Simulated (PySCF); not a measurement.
# IrCl4+: ligand-field states

Wanted: ligand-field states for IrCl4+.

Computed with PySCF 2.14.0 and routines of our own; the level stands in each step. Atoms count from 0.

### Step 1. The system as given

5 atoms, charge 1, states of the metal's open shell are computed; geometry from: model geometry, bond lengths from ionic radii.

### Step 2. Ligand-field states: state-averaged CASSCF

The job: settings as JSON, then the geometry in Å.

```
{"job": {"kind": "lf", "basis": {"metal": "x2c-TZVPall", "ligand": "x2c-SVPall"}, "nevpt": true}, "charge": 1, "metal": "Ir", "open_shell": "d4"}
Ir     0.000000     0.000000     0.000000
Cl     1.247076     1.247076     1.247077
Cl    -1.247076    -1.247076     1.247077
Cl    -1.247076     1.247076    -1.247077
Cl     1.247076    -1.247076    -1.247077
```

With the program's defaults for keys left out, this is: state-averaged CASSCF of the metal d shell, SC-NEVPT2 on the averaged canonical orbitals, state-interaction spin-orbit coupling.

On the command line:

```
OMP_NUM_THREADS=1 python lf_run.py task.json out
```

This one command runs all jobs of the session in turn.

What it wrote:

```text
basis functions 153, electrons 144, active (4e, 5o)
stage 1: DIIS on the effective Fock matrix, level shift 0.30
cycle   1  E = -19668.8490915020  dE = -1.967e+04  max|g| = 8.318e-01
cycle   2  E = -19667.4719673351  dE =  1.377e+00  max|g| = 3.064e-01
cycle   3  E = -19667.8719710546  dE = -4.000e-01  max|g| = 7.063e-01
cycle   4  E = -19669.0262829860  dE = -1.154e+00  max|g| = 2.495e-01
cycle   5  E = -19669.0594488465  dE = -3.317e-02  max|g| = 2.087e-01
cycle   6  E = -19669.0736014745  dE = -1.415e-02  max|g| = 1.788e-01
cycle   7  E = -19669.0993663935  dE = -2.576e-02  max|g| = 9.053e-02
cycle   8  E = -19669.1051333050  dE = -5.767e-03  max|g| = 1.014e-01
cycle   9  E = -19669.1025899613  dE =  2.543e-03  max|g| = 1.093e-01
cycle  10  E = -19669.1063065324  dE = -3.717e-03  max|g| = 1.005e-01
cycle  11  E = -19669.1139823844  dE = -7.676e-03  max|g| = 6.005e-02
cycle  12  E = -19669.1159778449  dE = -1.995e-03  max|g| = 4.184e-02
cycle  13  E = -19669.1167270656  dE = -7.492e-04  max|g| = 3.192e-02
cycle  14  E = -19669.1172379598  dE = -5.109e-04  max|g| = 2.263e-02
cycle  15  E = -19669.1175697951  dE = -3.318e-04  max|g| = 1.317e-02
stage 2: quasi-Newton rotations from the point of smallest gradient
cycle  18  E = -19669.1177161482  dE = -1.464e-04  max|g| = 2.494e-03
cycle  19  E = -19669.1177303496  dE = -1.420e-05  max|g| = 9.620e-04
cycle  20  E = -19669.1177339749  dE = -3.625e-06  max|g| = 5.781e-04
cycle  21  E = -19669.1177342041  dE = -2.293e-07  max|g| = 9.867e-05
cycle  22  E = -19669.1177342512  dE = -4.706e-08  max|g| = 5.550e-05
cycle  23  E = -19669.1177342541  dE = -2.863e-09  max|g| = 8.739e-06
converged average energy = -19669.1177342541

 mult deg   label        CASSCF/cm-1   NEVPT2/cm-1
   1   1   1A1                 0.0           0.0
   3   3   3T1              9575.0        8515.0
   3   3   3T2             10695.9        9714.9
   1   3   1T1             13108.2       11252.5
   5   3   5T2             13310.4       12736.0
   1   3   1T2             18797.8       14492.3
   3   2   3E              22436.5       18812.1
   3   3   3T2             23030.4       19591.0
   3   3   3T1             22571.6       19916.8
   3   3   3T1             25991.2       21059.1
   3   3   3T2             27303.2       21547.8
   1   2   1E              26055.3       22540.0
   1   1   1A1             26643.8       22610.1
   1   3   1T2             27367.2       22895.4
   1   1   1A2             28211.1       23321.6
   3   1   3A2             29952.0       24912.4
   5   2   5E              28201.5       25295.5
   1   3   1T1             30816.7       25399.1
   1   3   1T2             33792.5       25990.3
   3   3   3T1             32054.1       26039.5
   1   2   1E              33469.7       27388.8
   1   3   1T2             36876.2       29716.0
   3   3   3T1             37354.6       30340.4
   1   2   1E              37748.5       30727.5
   3   5   3H              38022.7       31147.3
   3   1   3A1             40477.7       32472.4
   1   3   1T2             43121.3       33297.4
   3   2   3E              44004.3       33386.4
   1   1   1A1             43125.7       34191.4
   3   1   3A2             46809.0       34286.5
   1   3   1T1             45556.7       34759.9
   1   1   1A2             44291.1       34799.6
   3   3   3T2             47461.0       35200.1
   3   3   3T1             48208.7       36179.5
   1   2   1E              52276.0       37620.7
   1   1   1A1             49990.9       37639.0
   1   1   1G              52001.6       38530.2
   1   5   1G              51997.8       39381.8
   3   3   3T1             56870.1       43619.5
   1   2   1E              60787.3       45486.1
   1   3   1T2             68839.6       45645.5
   1   1   1A1             77877.7       49087.9

spin-orbit levels / cm-1
      0.00  x1  1A1 0.63 3T1 0.32
   9291.34  x3  3T1 0.68 5T2 0.27 3T1 0.03
   9740.55  x1  1A1 0.31 5T2 0.27 3T1 0.26
  10657.72  x2  3T1 0.58 3T2 0.18 5T2 0.17
  10657.73  x1  3T1 0.58 3T2 0.18 5T2 0.17
  10975.60  x1  3T1 0.77 3T2 0.07 5T2 0.06
  10975.61  x1  3T1 0.77 3T2 0.07 5T2 0.06
  11364.84  x1  3T2 0.90 3T2 0.04
  11490.98  x3  3T2 0.63 5T2 0.15 3T1 0.13
  11608.63  x1  3T2 0.57 1T1 0.20 5T2 0.12
  11609.08  x2  3T2 0.57 1T1 0.20 5T2 0.12
  12148.75  x1  3T2 0.65 5T2 0.25
  12148.77  x1  3T2 0.65 5T2 0.25
  13669.08  x1  1T1 0.58 3T2 0.12 3T1 0.12
  13669.77  x2  1T1 0.58 3T2 0.12 3T1 0.12
  15961.07  x1  1T2 0.65 3T2 0.11 3E 0.08
  15961.09  x2  1T2 0.65 3T2 0.11 3E 0.08
  17110.71  x2  5T2 0.79 3T1 0.15
  17110.73  x1  5T2 0.79 3T1 0.15
  17260.53  x1  5T2 0.78 3T1 0.12 3T2 0.06
  17260.56  x2  5T2 0.78 3T1 0.12 3T2 0.06
  17771.06  x3  5T2 0.76 3T2 0.09 1T2 0.05
  18001.45  x1  5T2 0.60 3T1 0.24 1A1 0.04
  18061.97  x1  5T2 0.62 3T1 0.16 3T2 0.12
  18062.00  x2  5T2 0.62 3T1 0.16 3T2 0.12
  18159.88  x1  5T2 0.61 3T2 0.18 3T1 0.10
  18159.90  x1  5T2 0.61 3T2 0.18 3T1 0.10
  22630.92  x1  3E 0.68 1T2 0.05 3T1 0.05
  22630.94  x2  3E 0.68 1T2 0.05 3T1 0.05
  22657.71  x1  3E 0.78 3T1 0.05 3T2 0.04
```

Wall time 21 s (1 thread of Arm Neoverse V2, shared host); peak memory 0.42 GiB.

Warnings kept with the result: an active orbital is not mainly the metal shell.

An active orbital is only 50 % metal, under the run's own bar for a metal shell, so levels, ζ, ground spin and magnetism of this run may not be those of the metal's shell and are not read here.

### Step 3. Ligand-field states: state-averaged CASSCF (bond length × 0.92)

The job: settings as JSON, then the geometry in Å.

```
{"job": {"kind": "lf", "basis": {"metal": "x2c-TZVPall", "ligand": "x2c-SVPall"}, "nevpt": true, "reuse": true}, "charge": 1, "metal": "Ir", "open_shell": "d4"}
Ir     0.000000     0.000000     0.000000
Cl     1.147310     1.147310     1.147311
Cl    -1.147310    -1.147310     1.147311
Cl    -1.147310     1.147310    -1.147311
Cl     1.147310    -1.147310    -1.147311
```

With the program's defaults for keys left out, this is: state-averaged CASSCF of the metal d shell, SC-NEVPT2 on the averaged canonical orbitals, state-interaction spin-orbit coupling.

What it wrote:

```text
basis functions 153, electrons 144, active (4e, 5o)
start from the orbitals of the previous structure
stage 1: DIIS on the effective Fock matrix, level shift 0.30
cycle   1  E = -19663.6579737164  dE = -1.966e+04  max|g| = 6.277e+01
cycle   2  E = -19666.5887833041  dE = -2.931e+00  max|g| = 7.245e-01
cycle   3  E = -19667.2846664439  dE = -6.959e-01  max|g| = 7.552e-01
cycle   4  E = -19668.9499757786  dE = -1.665e+00  max|g| = 1.820e-01
cycle   5  E = -19668.9876291240  dE = -3.765e-02  max|g| = 1.010e-01
cycle   6  E = -19668.9992077375  dE = -1.158e-02  max|g| = 4.009e-02
cycle   7  E = -19668.9989255916  dE =  2.821e-04  max|g| = 4.952e-02
cycle   8  E = -19668.9992403483  dE = -3.148e-04  max|g| = 4.283e-02
cycle   9  E = -19669.0014431175  dE = -2.203e-03  max|g| = 1.117e-02
cycle  10  E = -19669.0015422039  dE = -9.909e-05  max|g| = 3.865e-03
cycle  11  E = -19669.0015510565  dE = -8.853e-06  max|g| = 1.491e-03
cycle  12  E = -19669.0015523061  dE = -1.250e-06  max|g| = 5.823e-04
cycle  13  E = -19669.0015524507  dE = -1.446e-07  max|g| = 3.388e-04
cycle  14  E = -19669.0015525482  dE = -9.742e-08  max|g| = 1.503e-04
cycle  15  E = -19669.0015525670  dE = -1.883e-08  max|g| = 8.099e-05
cycle  16  E = -19669.0015525721  dE = -5.119e-09  max|g| = 4.309e-05
cycle  17  E = -19669.0015525735  dE = -1.393e-09  max|g| = 2.249e-05
cycle  18  E = -19669.0015525739  dE = -3.747e-10  max|g| = 1.151e-05
cycle  19  E = -19669.0015525740  dE = -9.459e-11  max|g| = 5.887e-06
converged average energy = -19669.0015525740

 mult deg   label        CASSCF/cm-1   NEVPT2/cm-1
   1   1   1A1                 0.0           0.0
   3   3   3T1             13003.8       11664.9
   3   3   3T2             13776.7       12554.3
   1   3   1T1             16171.6       14108.5
   1   3   1T2             22503.2       17306.2
   5   3   5T2             20189.4       19185.8
   3   2   3E              28901.0       24686.7
   3   3   3T2             29545.6       25627.7
   3   3   3T1             28747.4       25854.7
   3   3   3T1             32925.3       27285.6
   3   3   3T2             34200.1       27435.9
   1   2   1E              32123.6       28343.7
   1   1   1A1             32701.9       28384.4
   1   3   1T2             33154.0       28741.2
   1   1   1A2             34211.7       28745.0
   3   1   3A2             36457.6       30910.1
   1   3   1T1             37034.7       31103.1
   3   3   3T1             38159.2       31335.3
   1   3   1T2             40994.8       32080.0
   1   2   1E              38925.8       32798.7
   5   2   5E              38705.1       34630.6
   1   3   1T2             43132.3       34837.2
   1   2   1E              44196.7       36039.6
   3   3   3T1             46708.7       39462.6
   1   1   1A1             49197.0       39525.2
   3   3   3T2             47749.8       39928.6
   3   2   3E              47936.3       40567.5
   3   1   3A1             49862.5       41550.4
   1   3   1T2             51857.7       42188.7
   3   2   3E              54272.9       42430.0
   3   1   3A2             55434.2       43048.8
   1   1   1A2             53195.5       43691.5
   1   3   1T1             55204.2       43694.6
   3   3   3T2             56053.8       43956.9
   3   3   3T1             57083.7       44786.4
   1   2   1E              60171.6       46032.1
   1   1   1A1             59639.9       46711.4
   1   3   1T1             60594.6       46944.6
   1   3   1T2             62195.4       48608.2
   3   3   3T1             69786.9       55548.9
   1   2   1E              73179.6       57118.4
   1   3   1T2             79773.5       57447.1
   1   1   1A1             88116.1       60763.0

spin-orbit levels / cm-1
      0.00  x1  1A1 0.79 3T1 0.19
  12295.35  x2  3T1 0.84 5T2 0.14
  12295.37  x1  3T1 0.84 5T2 0.14
  12506.66  x1  3T1 0.54 1A1 0.19 5T2 0.16
  13156.97  x2  3T1 0.81 5T2 0.08 3T2 0.07
  13156.99  x1  3T1 0.81 5T2 0.08 3T2 0.07
  13235.97  x1  3T1 0.88 5T2 0.04
  13235.99  x1  3T1 0.88 5T2 0.04
  13610.57  x2  3T2 0.83 3T1 0.06 5T2 0.05
  13610.59  x1  3T2 0.83 3T1 0.06 5T2 0.05
  13615.67  x1  3T2 0.94
  14009.03  x2  3T2 0.78 1T1 0.11 5T2 0.06
  14009.04  x1  3T2 0.78 1T1 0.11 5T2 0.06
  14134.75  x1  3T2 0.85 5T2 0.09
  14134.78  x1  3T2 0.85 5T2 0.09
  15507.92  x1  1T1 0.78 3T2 0.09 3T1 0.07
  15507.94  x2  1T1 0.78 3T2 0.09 3T1 0.07
  18318.83  x1  1T2 0.84 3T2 0.06 3E 0.04
  18318.87  x2  1T2 0.84 3T2 0.06 3E 0.04
  21960.48  x2  5T2 0.93
  21960.52  x1  5T2 0.93
  21989.71  x1  5T2 0.92 3T2 0.04
  21989.72  x2  5T2 0.92 3T2 0.04
  22121.79  x1  5T2 0.88 3T1 0.07
  22121.81  x2  5T2 0.88 3T1 0.07
  22290.15  x1  5T2 0.83 3T2 0.07 3T1 0.05
  22290.18  x1  5T2 0.83 3T2 0.07 3T1 0.05
  22410.70  x2  5T2 0.79 3T1 0.13
  22410.74  x1  5T2 0.79 3T1 0.13
  22537.35  x1  5T2 0.77 3T1 0.15
```

It took 14 s on 1 thread of Arm Neoverse V2, shared host; peak memory 0.43 GiB.

Warnings kept with the result: an active orbital is not mainly the metal shell.

An active orbital is only 44 % metal, under the run's own bar for a metal shell, so levels, ζ, ground spin and magnetism of this run may not be those of the metal's shell and are not read here.

### Step 4. Ligand-field states: state-averaged CASSCF (bond length × 0.96)

The job: settings as JSON, then the geometry in Å.

```
{"job": {"kind": "lf", "basis": {"metal": "x2c-TZVPall", "ligand": "x2c-SVPall"}, "nevpt": true, "reuse": true}, "charge": 1, "metal": "Ir", "open_shell": "d4"}
Ir     0.000000     0.000000     0.000000
Cl     1.197193     1.197193     1.197194
Cl    -1.197193    -1.197193     1.197194
Cl    -1.197193     1.197193    -1.197194
Cl     1.197193    -1.197193    -1.197194
```

With the program's defaults for keys left out, this is: state-averaged CASSCF of the metal d shell, SC-NEVPT2 on the averaged canonical orbitals, state-interaction spin-orbit coupling.

What it wrote:

```text
basis functions 153, electrons 144, active (4e, 5o)
start from the orbitals of the previous structure
stage 1: DIIS on the effective Fock matrix, level shift 0.30
cycle   1  E = -19667.2869559405  dE = -1.967e+04  max|g| = 3.451e+01
cycle   2  E = -19667.7639193446  dE = -4.770e-01  max|g| = 3.259e-01
cycle   3  E = -19668.2950157734  dE = -5.311e-01  max|g| = 5.986e-01
cycle   4  E = -19669.0055820192  dE = -7.106e-01  max|g| = 2.556e-01
cycle   5  E = -19669.0624352621  dE = -5.685e-02  max|g| = 1.399e-01
cycle   6  E = -19669.0790458947  dE = -1.661e-02  max|g| = 6.195e-02
cycle   7  E = -19669.0827575632  dE = -3.712e-03  max|g| = 1.020e-02
cycle   8  E = -19669.0829633858  dE = -2.058e-04  max|g| = 1.978e-02
cycle   9  E = -19669.0832395365  dE = -2.762e-04  max|g| = 1.452e-02
cycle  10  E = -19669.0834304675  dE = -1.909e-04  max|g| = 6.495e-03
cycle  11  E = -19669.0834690647  dE = -3.860e-05  max|g| = 1.958e-03
cycle  12  E = -19669.0834733057  dE = -4.241e-06  max|g| = 1.188e-03
cycle  13  E = -19669.0834748197  dE = -1.514e-06  max|g| = 8.238e-04
cycle  14  E = -19669.0834754381  dE = -6.183e-07  max|g| = 4.880e-04
cycle  15  E = -19669.0834756567  dE = -2.186e-07  max|g| = 2.989e-04
cycle  16  E = -19669.0834757342  dE = -7.745e-08  max|g| = 2.065e-04
cycle  17  E = -19669.0834757689  dE = -3.471e-08  max|g| = 1.336e-04
cycle  18  E = -19669.0834757823  dE = -1.346e-08  max|g| = 8.879e-05
cycle  19  E = -19669.0834757877  dE = -5.410e-09  max|g| = 6.153e-05
cycle  20  E = -19669.0834757904  dE = -2.681e-09  max|g| = 4.022e-05
cycle  21  E = -19669.0834757916  dE = -1.146e-09  max|g| = 2.589e-05
cycle  22  E = -19669.0834757921  dE = -4.911e-10  max|g| = 1.637e-05
cycle  23  E = -19669.0834757923  dE = -1.965e-10  max|g| = 1.036e-05
cycle  24  E = -19669.0834757923  dE = -8.731e-11  max|g| = 6.628e-06
converged average energy = -19669.0834757923

 mult deg   label        CASSCF/cm-1   NEVPT2/cm-1
   1   1   1A1                 0.0           0.0
   3   3   3T1             11151.1        9929.8
   3   3   3T2             12131.0       10992.4
   1   3   1T1             14516.7       12541.1
   5   3   5T2             16459.4       15645.1
   1   3   1T2             20547.0       15783.9
   3   2   3E              25428.4       21494.4
   3   3   3T2             26026.9       22328.5
   3   3   3T1             25387.9       22595.1
   3   3   3T1             29172.3       23889.4
   3   3   3T2             30460.8       24215.7
   1   2   1E              28833.4       25165.8
   1   1   1A1             29420.2       25226.3
   1   3   1T2             30002.1       25559.3
   1   1   1A2             30988.0       25785.1
   3   1   3A2             32984.9       27692.7
   1   3   1T1             33672.5       27993.6
   3   3   3T1             34895.3       28418.1
   1   3   1T2             37133.6       28717.2
   5   2   5E              32995.7       29504.6
   1   2   1E              35980.7       29862.0
   1   3   1T2             39799.3       32116.2
   1   2   1E              40832.2       33228.8
   3   3   3T1             41586.4       34524.9
   3   3   3T2             42463.2       35011.4
   3   2   3E              42561.8       35650.1
   3   1   3A1             44730.5       36625.8
   1   1   1A1             46125.1       36733.8
   1   3   1T2             47022.4       37375.5
   3   2   3E              48665.6       37538.8
   3   1   3A2             50662.0       38279.9
   1   3   1T1             49964.1       38851.5
   1   1   1A2             48317.7       38882.3
   3   3   3T2             51374.9       39262.4
   3   3   3T1             52277.6       40148.1
   1   2   1E              55762.5       41433.0
   1   1   1A1             54211.8       41799.6
   1   3   1T1             55911.4       42456.8
   1   3   1T2             56695.2       44016.1
   3   3   3T1             62699.3       49127.2
   1   2   1E              66409.2       50886.4
   1   3   1T2             73714.9       51112.8
   1   1   1A1             82465.0       54610.5

spin-orbit levels / cm-1
      0.00  x1  1A1 0.71 3T1 0.25
  10623.17  x2  3T1 0.76 5T2 0.20
  10623.19  x1  3T1 0.76 5T2 0.20
  10927.18  x1  3T1 0.40 1A1 0.25 5T2 0.22
  11752.14  x2  3T1 0.66 3T2 0.17 5T2 0.12
  11752.16  x1  3T1 0.66 3T2 0.17 5T2 0.12
  11934.47  x1  3T1 0.81 3T2 0.06 5T2 0.04
  11934.49  x1  3T1 0.81 3T2 0.06 5T2 0.04
  12305.21  x1  3T2 0.92 3T2 0.03
  12416.02  x2  3T2 0.69 3T1 0.14 5T2 0.09
  12416.03  x1  3T2 0.69 3T1 0.14 5T2 0.09
  12673.95  x3  3T2 0.66 1T1 0.18 5T2 0.09
  13052.84  x1  3T2 0.74 5T2 0.16
  13052.86  x1  3T2 0.74 5T2 0.16
  14480.85  x1  1T1 0.66 3T2 0.13 3T1 0.09
  14480.87  x2  1T1 0.66 3T2 0.13 3T1 0.09
  17033.19  x1  1T2 0.76 3T2 0.08 3E 0.06
  17033.22  x1  1T2 0.76 3T2 0.08 3E 0.06
  17033.24  x1  1T2 0.76 3T2 0.08 3E 0.06
  19193.40  x2  5T2 0.86 3T1 0.10
  19193.42  x1  5T2 0.86 3T1 0.10
  19282.86  x1  5T2 0.86 3T1 0.06 3T2 0.05
  19282.87  x2  5T2 0.86 3T1 0.06 3T2 0.05
  19591.01  x3  5T2 0.85 3T2 0.06 3T1 0.03
  19855.14  x2  5T2 0.71 3T1 0.15 3T2 0.07
  19855.17  x1  5T2 0.71 3T1 0.15 3T2 0.07
  19865.00  x1  5T2 0.73 3T2 0.12 3T1 0.07
  19865.02  x1  5T2 0.73 3T2 0.12 3T1 0.07
  19897.37  x1  5T2 0.69 3T1 0.20
  24618.39  x1  3E 0.79 1T2 0.05 3T1 0.04
```

It took 15 s on 1 thread of Arm Neoverse V2, shared host; peak memory 0.44 GiB.

Warnings kept with the result: an active orbital is not mainly the metal shell.

An active orbital is only 47 % metal, under the run's own bar for a metal shell, so levels, ζ, ground spin and magnetism of this run may not be those of the metal's shell and are not read here.

(Part 1 of 2 ends here.)
